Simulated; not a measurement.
# Mo3Os: one candidate structure, part 3 of 3

Where does Mo3Os go from the start given, Ni3Sn (D0_19) type (P6_3/mmc, No. 194)?

DFT PBE, scalar-relativistic, plane waves, PAW. The steps go on from the part before.

**4. The same system, input altered**

input.yaml

```yaml
crystal:
  lattice:
    - [5.6201616021, 0.0, 0.0]
    - [-2.810080801, 4.8672027208, 0.0]
    - [0.0, 0.0, 4.5337581838]
  atoms:
    - { symbol: Mo, position: [0.8315726738, 0.6631453477, 0.25] }
    - { symbol: Mo, position: [0.1684273262, 0.8315726738, 0.75] }
    - { symbol: Mo, position: [0.3368546523, 0.1684273262, 0.25] }
    - { symbol: Mo, position: [0.1684273262, 0.3368546523, 0.75] }
    - { symbol: Mo, position: [0.8315726738, 0.1684273262, 0.25] }
    - { symbol: Mo, position: [0.6631453477, 0.8315726738, 0.75] }
    - { symbol: Os, position: [0.3333333333, 0.6666666667, 0.25] }
    - { symbol: Os, position: [0.6666666667, 0.3333333333, 0.75] }
basis:
  ecutwfc: 420
kpoints:
  mp_grid: { grid: [1, 1, 1] }
hamiltonian:
  xc: pbe
scf:
  occupations: { method: gaussian, width: 0.1 }
  max_iter: 100
output:
  forces: true
  eigenvalues: true
  stress: true
```

Launch:

```console
$ dft run input.yaml --threads 1 --pin off --max-ram 2560MiB --backend cpu --events-out ev --progress --plain --runs-dir out
```

The program printed, cut to the lines that bear on the results:

```text
Warning: RAYON_NUM_THREADS=1 ignored (pool sized by the plan → 1); use --threads N
[...]
Pseudopotentials: kind: paw
Pseudopotential: Mo, paw, valence charge 14, recommended cutoff 420 eV (normal), Mo.paw
Pseudopotential: Os, paw, valence charge 16, recommended cutoff 420 eV (normal), Os.paw
Functional definition: PBE
[...]
Crystal: 8 atoms, lattice volume = 124.019 Å³
[...]
  atom   4  Mo     0.00000000     0.79429353    -0.00000000
  atom   5  Mo    -0.68787838     0.39714677     0.00000000
  atom   6  Mo    -0.68787838    -0.39714677    -0.00000000
  atom   7  Os     0.00000000    -0.00000000     0.00000000
  atom   8  Os    -0.00000000     0.00000000    -0.00000000
[...]
--- Stress (GPa, compression-positive) ---
      -18.225000      -0.000000       0.000000
       -0.000000     -18.225000       0.000000
        0.000000       0.000000      25.412665
  P = ⅓ Tr σ = -3.6791 GPa (-36.791 kbar)
--- Band table (eV) ---
[...]
```

It took 1.1 s on 1 thread of Intel Xeon Platinum 8375C at 2.90GHz (Ice Lake), shared host; peak memory 0.37 GiB.

**5. Can this result be trusted?**

The run converged and reported no error. That alone doesn't make the input a sound one.

In the input, kpoints.mp_grid.grid is [1, 1, 1]. One k-point can't sample the Brillouin zone of so small a cell.

The way back: set kpoints.mp_grid.grid to [12, 12, 8].

| run | ending | energy change | pressure (GPa) | gap (eV) | force (eV/Å) | cycles | time |
| --- | --- | --- | --- | --- | --- | --- | --- |
| step 3 | converged | 0 | 0.0 | 0.00 | 0.00 | - | 4.2 min |
| altered | converged | -103.0 meV/atom | -3.7 | 0.49 | 0.79 | 7 | 1.1 s |

Changing the k-point mesh moves the energy by -103.0 meV/atom, and the pressure goes from 0.0 to -3.7 GPa, a gap of 0.49 eV opens on the mesh and the largest force goes from 0.00 to 0.79 eV/Å. The energy is not variational in the mesh, so the sign tells nothing. A gap read on a mesh depends on which points the mesh holds, and a coarse mesh shifts the density too.

**6. Results**

What follows sums up all 3 parts. Changes of volume or cell count from the first structure of part 1.

Formation energies count from the elements, computed with the same settings in runs not shown here.

```
                          quantity                                                                       value
                              cell  a = 5.620 Å, b = 5.620 Å, c = 4.534 Å, α = 90.00°, β = 90.00°, γ = 120.00°
                       space group                                                          P6_3/mmc (No. 194)
                            volume                                                               15.50 Å³/atom
                   gap on the mesh                                                                none (metal)
formation energy from the elements                                                              +0.252 eV/atom
```

What this shows: The space group stayed P6_3/mmc, and from the first guess the volume went from 15.45 to 15.50 Å³/atom. The formation energy of +0.25 eV/atom is positive, so the elements lie lower than this structure; another structure of the compound can lie lower. The runs treat Os without spin-orbit coupling.

